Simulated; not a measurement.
# U-wB97X/6-311G(d,p) run of BH2 (boron dihydride)

Aim: the electronic atomisation energy of BH2 (boron dihydride) at U-wB97X/6-311G**, from 3 runs. 

The calculation is run with an electronic-structure code.

58 further runs of the same task are left out: 58 set aside as unsound or not needed.

**1. Starting point**

BH2: 3 atoms, total charge 0, spin state doublet. As SMILES, `[BH2]`. The coordinates come from a GFN2-xTB relaxation.

Bond lengths: B1–H2 1.159 Å, B1–H3 1.159 Å. Angles: H2–B1–H3 128.4°.

**2. A single-point energy at U-wB97X/6-311G(d,p)**

input.yaml reads:

```yaml
crystal:
  periodic: [false, false, false]
  atoms:
    - {symbol: B, position_ang: [0.262840, -0.166230, 0.128640]}
    - {symbol: H, position_ang: [0.280020, 0.985320, 0.260980]}
    - {symbol: H, position_ang: [-0.542860, -0.819090, -0.389630]}
basis:
  gaussian:
    orbitals: 6-311G_st__st_.json
magnetization:
  spin_polarized: true
  initial_magnetization: 1
hamiltonian:
  xc: {name: wB97X}
accuracy: high
```

The basis set 6-311G** is read from a file made from the Basis Set Exchange's data (not shown).

Launch:

```console
dft run input.yaml --threads 1 --pin off --max-ram 2610MiB --events-out events.jsonl --progress --plain --runs-dir runs
```

Output:

```text
Warning: RAYON_NUM_THREADS=1 ignored (pool sized by the plan → 1); use --threads N
Functional definition: wB97X
  name "wB97X"
  parameter omega = 0.3/bohr
  parameter cx = 0.157706
  parameter cx1 = 0.726479
  parameter cx2 = 1.04760
  parameter cx3 = -5.70635
  parameter cx4 = 13.2794
  parameter css1 = -4.33879
  parameter css2 = 18.2308
  parameter css3 = -31.7430
  parameter css4 = 17.2901
  parameter cos1 = 2.37031
  parameter cos2 = -11.3995
  parameter cos3 = 6.58405
  parameter cos4 = -3.78132
  exchange = spin_sum(e_x_unif_sr(omega)*poly(b97_u_x, 1 - cx, cx1, cx2, cx3, cx4)) + cx*exact_x_sr(omega)
      + exact_x_lr(omega)
  correlation = spin_sum(e_c_pw_same_spin*poly(b97_u_same, 1, css1, css2, css3, css4))
      + integral(e_c_pw_opposite_spin*poly(b97_u_opposite, 1, cos1, cos2, cos3, cos4))
533 factors; integrals over basis functions are off by at most 6.2e-9 eV
157 factors; integrals over basis functions are off by at most 1.7e-9 eV
mean field evaluation 1: about -705.1818 eV, gradient 5.1e0 eV
mean field evaluation 2: about -705.3952 eV, gradient 1.3e0 eV
mean field evaluation 4: about -705.4186 eV, gradient 1.0e-1 eV
mean field evaluation 8: about -705.4176 eV, gradient 1.6e-3 eV
mean field evaluation 16: about -705.4176 eV, gradient 4.5e-7 eV
mean field -705.41759358 eV, -25.9236184149 hartree, gradient 1.8e-8 eV, S^2 0.751504; 1 other end points of the search recorded, 0 dependent functions left out
reference -705.41759204 eV, -25.9236183581 hartree; 4, 3 occupied and 26, 27 virtual orbitals, 533 factors
Total energy: -705.41759204 eV, -25.9236183581 hartree
```

Wall time 4.5 s (1 thread of Arm Neoverse V1, shared host); peak memory 0.21 GiB.

**3. The B atom, same level**

job.yaml reads:

```yaml
crystal:
  periodic: [false, false, false]
  atoms:
    - {symbol: B, position_ang: [0.000000, 0.000000, 0.000000]}
basis:
  gaussian: {orbitals: 6-311G_st__st_.json}
accuracy: high
hamiltonian: {xc: {name: wB97X}}
magnetization: {spin_polarized: true, initial_magnetization: 1}
```

The basis set 6-311G** is read from a file made from the Basis Set Exchange's data (not shown).

Run the same way, it converges to -24.65018 Eh (log not shown).

**4. The H atom**

in.yaml reads:

```yaml
basis:
  gaussian:
    orbitals: 6-311G_st__st_.json
crystal:
  periodic: [false, false, false]
  atoms:
    - {symbol: H, position_ang: [0.000000, 0.000000, 0.000000]}
total_charge: 0
magnetization:
  spin_polarized: true
  initial_magnetization: 1
hamiltonian:
  xc: {name: wB97X}
accuracy: high
```

The basis set 6-311G** is read from a file made from the Basis Set Exchange's data (not shown).

Run the same way, it converges to -0.50139 Eh (log not shown).

**5. What came out**

Level: U-wB97X/6-311G**.

| quantity | value |
| --- | --- |
| molecule: total energy | -25.92362 Eh |
| molecule: ⟨S²⟩ | 0.752 |
| B atom: total energy | -24.65018 Eh |
| B atom: ⟨S²⟩ | 0.754 |
| H atom: total energy | -0.50139 Eh |
| H atom: ⟨S²⟩ | 0.750 |
| electronic atomisation energy | 7.365 eV |

Taking the molecule apart into free atoms costs 7.36 eV (711 kJ/mol), before zero-point energy and without spin-orbit coupling.
